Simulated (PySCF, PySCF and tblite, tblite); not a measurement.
# C6H7N3: a path driven as rotation about a bond, and NMR exchange, part 2 of 2

PySCF and tblite. Atoms count from 0. Earlier steps stand in the parts before.

## Step 9: Shieldings, start: revPBE/pcSseg-1 in acetone

What the job is given:

```
{"job": {"kind": "nmr", "xc": "revPBE", "basis": "pcSseg-1", "solvent": "acetone", "pop": false}, "charge": 0, "multiplicity": 1}
C     -1.145763    -0.869667    -0.638364
N     -0.696061     0.337048     0.014981
C     -1.703004     1.310452     0.349697
C      0.585261     0.530004     0.332353
C      1.648602    -0.305661     0.120217
C      1.632563    -1.582522    -0.468372
N      1.683161    -2.631285    -0.935521
C      2.927623     0.123693     0.532082
N      3.964820     0.480466     0.869594
H     -2.207622    -0.785269    -0.855944
H     -0.605903    -1.026198    -1.574016
H     -0.983672    -1.743415    -0.002915
H     -1.250347     2.174300     0.831659
H     -2.220415     1.645669    -0.552988
H     -2.439972     0.876842     1.031290
H      0.803129     1.474487     0.816532
```

The program printed:

```text
coarse grid: 14048 points
cycle   1  E = -396.7827743602  dE =  1.183e+00  |g| = 6.226e-01  |ddm| = 3.936e+00
cycle   2  E = -396.3452595601  dE =  4.375e-01  |g| = 1.493e+00  |ddm| = 2.285e+00
cycle   3  E = -396.8470681153  dE = -5.018e-01  |g| = 3.324e-01  |ddm| = 1.715e+00
cycle   4  E = -396.8736181864  dE = -2.655e-02  |g| = 7.101e-02  |ddm| = 2.907e-01
cycle   5  E = -396.8742097124  dE = -5.915e-04  |g| = 4.816e-02  |ddm| = 8.510e-02
cycle   6  E = -396.8746854156  dE = -4.757e-04  |g| = 1.432e-02  |ddm| = 4.782e-02
cycle   7  E = -396.8747364066  dE = -5.099e-05  |g| = 3.322e-03  |ddm| = 1.545e-02
cycle   8  E = -396.8747387668  dE = -2.360e-06  |g| = 1.196e-03  |ddm| = 3.096e-03
final grid: 137832 points
cycle   9  E = -396.9269659332  dE = -8.516e-05  |g| = 1.191e-02  |ddm| = 6.807e-02
cycle  10  E = -396.9269282111  dE =  3.772e-05  |g| = 1.713e-02  |ddm| = 2.545e-02
cycle  11  E = -396.9269936579  dE = -6.545e-05  |g| = 5.937e-03  |ddm| = 1.699e-02
cycle  12  E = -396.9270019783  dE = -8.320e-06  |g| = 1.036e-03  |ddm| = 5.024e-03
cycle  13  E = -396.9270021891  dE = -2.108e-07  |g| = 4.611e-04  |ddm| = 1.428e-03
cycle  14  E = -396.9270022318  dE = -4.271e-08  |g| = 1.809e-04  |ddm| = 4.919e-04
cycle  15  E = -396.9270022384  dE = -6.668e-09  |g| = 4.993e-05  |ddm| = 1.504e-04
cycle  16  E = -396.9270022390  dE = -5.480e-10  |g| = 1.334e-05  |ddm| = 4.296e-05
converged SCF energy = -396.9270022390

GIAO shielding tensors (ppm)
atom      isotropic    diamagn.    paramagn.     s11        s22        s33       span
  0 C      142.669     249.349    -106.680    124.583    127.956    175.468     50.885
  1 N      115.393     330.808    -215.416     14.807    144.442    186.930    172.123
  2 C      133.610     244.741    -111.130     99.856    119.219    181.756     81.900
  3 C       25.669     251.809    -226.140    -70.258     30.060    117.205    187.463
  4 C      135.553     256.096    -120.543     98.076    153.303    155.281     57.205
  5 C       60.708     256.611    -195.903    -47.187    -44.830    274.141    321.328
  6 N      -31.400     343.913    -375.313   -197.879   -112.553    216.230    414.109
  7 C       60.404     254.910    -194.506    -48.830    -46.395    276.436    325.266
  8 N      -19.279     343.090    -362.369   -178.664   -107.254    228.082    406.746
  9 H       28.645      30.361      -1.716     24.453     28.087     33.395      8.942
 10 H       27.837      32.221      -4.384     23.346     27.606     32.559      9.213
 11 H       27.968      32.023      -4.054     23.804     27.234     32.866      9.062
 12 H       28.528      29.410      -0.881     24.946     27.214     33.425      8.479
 13 H       28.288      28.562      -0.274     24.520     26.123     34.222      9.701
 14 H       28.251      28.608      -0.358     24.515     26.031     34.206      9.691
 15 H       24.741      32.233      -7.493     21.940     23.365     28.918      6.978
```

Run time: 19 s. Hardware: 1 thread of INTEL XEON PLATINUM 8581C at 2.30GHz, shared host; peak memory 0.76 GiB.

This run: HOMO -5.55 eV, LUMO -1.91 eV; dipole 11.61 D.

## Step 10: Single-point energy, saddle of leg 1: revPBE/pcSseg-1 in acetone

What the job is given:

```
{"job": {"kind": "sp", "xc": "revPBE", "basis": "pcSseg-1", "solvent": "acetone", "pop": false}, "charge": 0, "multiplicity": 1}
C     -1.052514    -1.018501     0.105894
N     -0.634492     0.360002     0.023478
C     -1.705846     1.323073     0.047445
C      0.617591     0.698881    -0.066518
C      1.695120    -0.243575    -0.091813
C      2.155849    -0.733250    -1.299470
N      2.500337    -1.154622    -2.317621
C      2.299184    -0.633052     1.088822
N      2.765046    -0.969384     2.090179
H     -1.604236    -1.183718     1.032028
H     -1.698110    -1.261121    -0.739026
H     -0.173290    -1.662668     0.087118
H     -1.313257     2.336047    -0.017403
H     -2.380450     1.147800    -0.792677
H     -2.275703     1.220292     0.972810
H      0.804771     1.773796    -0.123246
```

The program printed:

```text
coarse grid: 14048 points
cycle   1  E = -396.7288248166  dE =  1.244e+00  |g| = 6.805e-01  |ddm| = 3.911e+00
cycle   2  E = -395.5635688032  dE =  1.165e+00  |g| = 2.001e+00  |ddm| = 3.405e+00
cycle   3  E = -396.7960188185  dE = -1.232e+00  |g| = 3.901e-01  |ddm| = 2.991e+00
cycle   4  E = -396.8359316780  dE = -3.991e-02  |g| = 1.208e-01  |ddm| = 3.810e-01
cycle   5  E = -396.8348857667  dE =  1.046e-03  |g| = 1.363e-01  |ddm| = 1.549e-01
cycle   6  E = -396.8388681300  dE = -3.982e-03  |g| = 3.712e-02  |ddm| = 1.158e-01
cycle   7  E = -396.8391450069  dE = -2.769e-04  |g| = 1.447e-02  |ddm| = 3.918e-02
cycle   8  E = -396.8391901442  dE = -4.514e-05  |g| = 4.055e-03  |ddm| = 1.296e-02
cycle   9  E = -396.8391937833  dE = -3.639e-06  |g| = 1.190e-03  |ddm| = 4.258e-03
final grid: 137832 points
cycle  10  E = -396.8913326519  dE = -5.978e-05  |g| = 1.082e-02  |ddm| = 5.185e-02
cycle  11  E = -396.8913082587  dE =  2.439e-05  |g| = 1.511e-02  |ddm| = 2.317e-02
cycle  12  E = -396.8913547287  dE = -4.647e-05  |g| = 5.731e-03  |ddm| = 1.483e-02
cycle  13  E = -396.8913621752  dE = -7.447e-06  |g| = 7.811e-04  |ddm| = 4.889e-03
cycle  14  E = -396.8913623033  dE = -1.281e-07  |g| = 2.011e-04  |ddm| = 9.124e-04
cycle  15  E = -396.8913623072  dE = -3.913e-09  |g| = 1.474e-04  |ddm| = 2.288e-04
cycle  16  E = -396.8913623123  dE = -5.111e-09  |g| = 1.453e-05  |ddm| = 1.176e-04
cycle  17  E = -396.8913623123  dE = -2.717e-11  |g| = 9.156e-06  |ddm| = 1.723e-05
converged SCF energy = -396.8913623123
```

Run time: 11 s. Hardware: 1 thread of INTEL XEON PLATINUM 8581C at 2.30GHz, shared host; peak memory 0.74 GiB.

In short: HOMO -4.76 eV, LUMO -3.32 eV; dipole 15.17 D.

## Step 11: Second level: revPBE/pcSseg-1 + D3(BJ), IEF-PCM acetone

What the job is given:

```
{"job": {"smiles": "CN(C)C=C(C#N)C#N", "charge": 0, "mult": 1, "motion": "rotation", "what": "push-pull alkene", "atoms": [3, 4], "drives": [{"terms": [["t", [1, 3, 4, 5], 0.25], ["t", [1, 3, 4, 7], 0.25], ["t", [15, 3, 4, 5], 0.25], ["t", [15, 3, 4, 7], 0.25]], "by": 180, "n": 12}], "study": "path", "level": {"kind": "nmr", "xc": "revPBE", "basis": "pcSseg-1", "solvent": "acetone", "wide": true}, "fields": [90, 400, 500], "first": 2, "seed": 129, "kind": "pathvar"}, "charge": 0, "multiplicity": 1}
C     -1.145763    -0.869667    -0.638364
N     -0.696061     0.337048     0.014981
C     -1.703004     1.310452     0.349697
C      0.585261     0.530004     0.332353
C      1.648602    -0.305661     0.120217
C      1.632563    -1.582522    -0.468372
N      1.683161    -2.631285    -0.935521
C      2.927623     0.123693     0.532082
N      3.964820     0.480466     0.869594
H     -2.207622    -0.785269    -0.855944
H     -0.605903    -1.026198    -1.574016
H     -0.983672    -1.743415    -0.002915
H     -1.250347     2.174300     0.831659
H     -2.220415     1.645669    -0.552988
H     -2.439972     0.876842     1.031290
H      0.803129     1.474487     0.816532
```

The program printed:

```text
stationary points (kcal/mol above the start)
  n  kind          group   xTB      DFT    lowest mode
  0  minimum      C1       0.00     0.00      20.6
  1  saddle       Cs      36.73    22.81   -1293.5
  2  minimum      Cs      -0.00     0.00      19.2

GFN2-xTB energies: T/K, barrier G, reaction G (kcal/mol), k forward, k back (1/s)
 150.00    35.13    -0.01   2.02e-39   3.87e-39
 200.00    35.19    -0.02   1.45e-26   2.78e-26
 250.00    35.27    -0.02   7.74e-19   1.49e-18
 298.15    35.34    -0.02   7.73e-14   1.48e-13
 350.00    35.43    -0.03   5.49e-10   1.05e-09
 400.00    35.52    -0.03   3.25e-07   6.24e-07
 500.00    35.73    -0.04    0.00251    0.00483

revPBE/pcSseg-1 + D3(BJ), IEF-PCM dimethylsulfoxide energies: T/K, barrier G, reaction G (kcal/mol), k forward, k back (1/s)
 150.00    20.75    -0.01   1.85e-18   3.55e-18
 200.00    20.81    -0.02   7.64e-11   1.47e-10
 250.00    20.88    -0.02   2.92e-06   5.62e-06
 298.15    20.95    -0.02    0.00272    0.00522
 350.00    21.04    -0.03      0.529       1.02
 400.00    21.14    -0.03       23.6       45.3
 500.00    21.34    -0.04   4.88e+03   9.38e+03

revPBE/pcSseg-1 + D3(BJ), IEF-PCM acetone energies: T/K, barrier G, reaction G (kcal/mol), k forward, k back (1/s)
 150.00    21.21    -0.01    3.9e-19   7.48e-19
 200.00    21.27    -0.02   2.37e-11   4.56e-11
 250.00    21.34    -0.02   1.15e-06   2.21e-06
 298.15    21.42    -0.02    0.00124    0.00238
 350.00    21.51    -0.03      0.271      0.521
 400.00    21.60    -0.03       13.1       25.3
 500.00    21.81    -0.04   3.06e+03   5.88e+03
```

It took 93 s on 1 thread of INTEL XEON PLATINUM 8581C at 2.30GHz, shared host; peak memory 0.76 GiB. This counts the runs that the step sums up.

Barriers by level (kcal/mol; entropies in cal/(mol K)). Zero-point and thermal terms come from xTB in every row. ΔG‡ leaves symmetry out; the rate counts one path; effective ΔG‡, where given, is the barrier that would give that rate by Eyring's equation alone:

| level | ΔE‡ | with zero-point | ΔH‡ | ΔS‡ | ΔG‡ (298 K) | ΔE of reaction | k at 298 K (1/s) | effective ΔG‡ |
| --- | --- | --- | --- | --- | --- | --- | --- | --- |
| GFN2-xTB | 36.73 | 35.05 | 34.89 | -1.5 | 35.34 | 0.00 | 7.7e-14 | 35.34 |
| revPBE/pcSseg-1 + D3(BJ), IEF-PCM dimethylsulfoxide | 22.34 | 20.66 | 20.51 | -1.5 | 20.95 | 0.00 | 0.0027 | 20.95 |
| revPBE/pcSseg-1 + D3(BJ), IEF-PCM acetone | 22.81 | 21.13 | 20.97 | -1.5 | 21.42 | 0.00 | 0.0012 | 21.42 |

## Step 12: Summary of results

The summary covers parts 1 to 2.

| quantity | value |
| --- | --- |
| barrier (revPBE/pcSseg-1 + D3(BJ), IEF-PCM dimethylsulfoxide) | ΔE‡ 22.3, ΔG‡(298 K) 20.9 kcal/mol |
| barrier (GFN2-xTB) | ΔE‡ 36.7 kcal/mol |
| rate at 298 K | 0.0027 s⁻¹ |
| end of the path | the start, renumbered or mirrored |
| coalescence of ¹³C C5 | 422 K at 500 MHz |
| stages that failed or stayed incomplete | 1 |

In words: DFT puts the top 22.3 kcal/mol above the start (xTB: 36.7); the rate from the DFT barrier is 0.0027 s⁻¹ at 298 K. An error of 1.4 kcal/mol changes that rate tenfold. The ¹³C lines of C5 and its partners, 42 Hz apart at 500 MHz, merge at 422 K, so by this path alone the exchange at 298 K is slow for them; other paths were not followed. 

Hardware for the timed runs behind this: one thread of Intel Xeon Platinum 8581C. The machines were shared with other jobs.
